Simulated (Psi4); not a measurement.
**InClF2 (SMILES [F][In]([F])[Cl]) at B3LYP/def2-SVP (core potential, sweep point 2)**

Aim: the vertical ionisation energy of InClF2 at B3LYP/def2-SVP (core potential, sweep point 2), from 2 runs. 

The results are computed with Psi4 1.11.

## Step 1: The structure to begin with

InClF2 has 4 atoms, charge 0, and is taken as a singlet. As SMILES, `[F][In]([F])[Cl]`. The shape is that of a PBE0-D4/def2-TZVP optimisation.

Bond lengths: F1–In2 1.923 Å, In2–F3 1.923 Å, In2–Cl4 2.277 Å. Angles: F1–In2–F3 114.8°, F1–In2–Cl4 122.6°, F3–In2–Cl4 122.6°.

## Step 2: A single-point energy at B3LYP/def2-SVP (core potential, sweep point 2)

File job.dat:

```
memory 1600 mb

molecule {
  0 1
  F      0.588200     0.614600     1.749600
  In     0.046700    -0.040500     0.025100
  F      0.831500    -1.720700    -0.482100
  Cl    -1.410900     1.086300    -1.312800
  symmetry c1
}

set basis def2-SVP
set puream true
set scf_type pk
set dft_radial_points 99
set dft_spherical_points 590

e, wfn = energy('b3lyp', return_wfn=True)
```

On the command line:

```bash
$ psi4 -n 1 job.dat job.out
```

job.out:

```text
[...]
    !!!  WARNING: ECP capability is in beta. Please check occupations closely.  !!!
[...]
  Running in c1 symmetry.
[...]
  Nuclear repulsion =  244.158990462678702
[...]
  Multiplicity = 1
[...]
  Nalpha       = 28
  Nbeta        = 28
[...]
    Number of basis functions: 72
[...]
   @RKS iter   1:  -849.68555005263852   -1.20490e+00   1.00292e-02 ADIIS/DIIS
[...]
   @RKS iter   9:  -849.87626527868917   -2.95887e-08   4.14305e-07 DIIS
[...]
    Orbital Energies [Eh]
    ---------------------
    Doubly Occupied:
       1A   -101.525226     2A    -24.654739     3A    -24.654691
       4A     -9.479232     5A     -7.246408     6A     -7.239426
       7A     -7.238795     8A     -4.738610     9A     -3.148879
      10A     -3.140369    11A     -3.138140    12A     -1.112936
      13A     -1.111160    14A     -0.869888    15A     -0.834591
      16A     -0.832493    17A     -0.828261    18A     -0.820769
      19A     -0.794643    20A     -0.479838    21A     -0.413225
      22A     -0.411405    23A     -0.397796    24A     -0.382516
      25A     -0.379181    26A     -0.373470    27A     -0.349763
      28A     -0.344711
[...]
  @RKS Final Energy:  -849.87626527868917
   => Energetics <=
    Nuclear Repulsion Energy =            244.1589904626787018
    One-Electron Energy =               -1736.2181199038700470
    Two-Electron Energy =                 695.5882996726406873
    DFT Exchange-Correlation Energy =     -53.4054355101385383
    Empirical Dispersion Energy =           0.0000000000000000
    VV10 Nonlocal Energy =                  0.0000000000000000
    Total Energy =                       -849.8762652786891749
[...]
 Multipole Moments:
 ------------------------------------------------------------------------------------
     Multipole            Electronic (a.u.)      Nuclear  (a.u.)        Total (a.u.)
 ------------------------------------------------------------------------------------
 L = 1.  Multiply by 2.5417464519 to convert [e a0] to [Debye]
 Dipole X            :          9.4467044           -9.7511753           -0.3044709
 Dipole Y            :         -7.3042147            7.5394122            0.2351975
 Dipole Z            :          8.6715065           -8.9509166           -0.2794101
 Magnitude           :                                                    0.4754896
[...]
```

Wall time 9.6 s (1 thread of Intel Xeon Platinum 8259CL at 2.50GHz (Skylake/Cascade Lake), shared host); peak memory 0.59 GiB.

## Step 3: The doublet cation at the same level

File clf2in.dat:

```
memory 1600 MB

molecule geom {
  1 2
  F      0.588200     0.614600     1.749600
  In     0.046700    -0.040500     0.025100
  F      0.831500    -1.720700    -0.482100
  Cl    -1.410900     1.086300    -1.312800
  symmetry c1
}

set {
  basis                def2-SVP
  reference            uks
  puream               true
  scf_type             pk
  dft_radial_points    99
  dft_spherical_points 590
  maxiter              100
}

e, wfn = energy("b3lyp", return_wfn=True)
```

On the command line:

```bash
$ psi4 clf2in.dat clf2in.out -n 1
```

clf2in.out:

```text
[...]
    !!!  WARNING: ECP capability is in beta. Please check occupations closely.  !!!
[...]
  Running in c1 symmetry.
[...]
  Nuclear repulsion =  244.158990462678702
[...]
  Multiplicity = 2
[...]
  Nalpha       = 28
  Nbeta        = 27
[...]
    Number of basis functions: 72
[...]
   @UKS iter   1:  -849.18802112345304   -7.07371e-01   1.00699e-02 DIIS/ADIIS
[...]
   @UKS iter  24:  -849.42485612145174   -5.74420e-08   8.17573e-07 DIIS
[...]
   @S^2 Observed:                7.571505421E-01
[...]
    Orbital Energies [Eh]
    ---------------------
    Alpha Occupied:
       1A   -101.857699     2A    -24.902624     3A    -24.902572
       4A     -9.809691     5A     -7.581974     6A     -7.572124
       7A     -7.565451     8A     -4.992868     9A     -3.399376
      10A     -3.396556    11A     -3.393071    12A     -1.354044
      13A     -1.352618    14A     -1.168213    15A     -1.085497
      16A     -1.081854    17A     -1.078028    18A     -1.075620
      19A     -1.069212    20A     -0.735218    21A     -0.683933
      22A     -0.676031    23A     -0.646122    24A     -0.645513
      25A     -0.623108    26A     -0.617820    27A     -0.614979
      28A     -0.614142
    Alpha Virtual:
[...]
  @UKS Final Energy:  -849.42485612145174
   => Energetics <=
    Nuclear Repulsion Energy =            244.1589904626787018
    One-Electron Energy =               -1721.3427953041245928
    Two-Electron Energy =                 680.8362655073865426
    DFT Exchange-Correlation Energy =     -53.0773167873924194
    Empirical Dispersion Energy =           0.0000000000000000
    VV10 Nonlocal Energy =                  0.0000000000000000
    Total Energy =                       -849.4248561214517395
[...]
 Multipole Moments:
 ------------------------------------------------------------------------------------
     Multipole            Electronic (a.u.)      Nuclear  (a.u.)        Total (a.u.)
 ------------------------------------------------------------------------------------
 L = 1.  Multiply by 2.5417464519 to convert [e a0] to [Debye]
 Dipole X            :          8.6046189           -9.7511753           -1.1465564
 Dipole Y            :         -6.6533046            7.5394122            0.8861077
 Dipole Z            :          7.8985213           -8.9509166           -1.0523953
 Magnitude           :                                                    1.7908976
[...]
```

It took 30 s on 1 thread of Intel Xeon Platinum 8259CL at 2.50GHz (Skylake/Cascade Lake), shared host; peak memory 0.59 GiB.

## Step 4: Results

Level: B3LYP/def2-SVP (core potential, sweep point 2).

| quantity | value |
| --- | --- |
| singlet InClF2: total energy | -849.87627 Eh |
| singlet InClF2: dipole moment | 1.21 D |
| singlet InClF2: HOMO energy | -9.38 eV |
| singlet InClF2: LUMO energy | -3.31 eV |
| singlet InClF2: HOMO–LUMO gap | 6.07 eV |
| doublet cation: total energy | -849.42486 Eh |
| doublet cation: HOMO energy (highest over α and β) | -16.12 eV |
| doublet cation: LUMO energy (lowest over α and β) | -14.98 eV |
| doublet cation: ⟨S²⟩ | 0.757 |
| vertical ionisation energy (to the doublet cation) | 12.283 eV |

In words: Removing an electron at fixed nuclei costs 12.28 eV (283 kcal/mol). The negative HOMO energy of the first species, 9.38 eV, lies 2.90 eV below that difference.
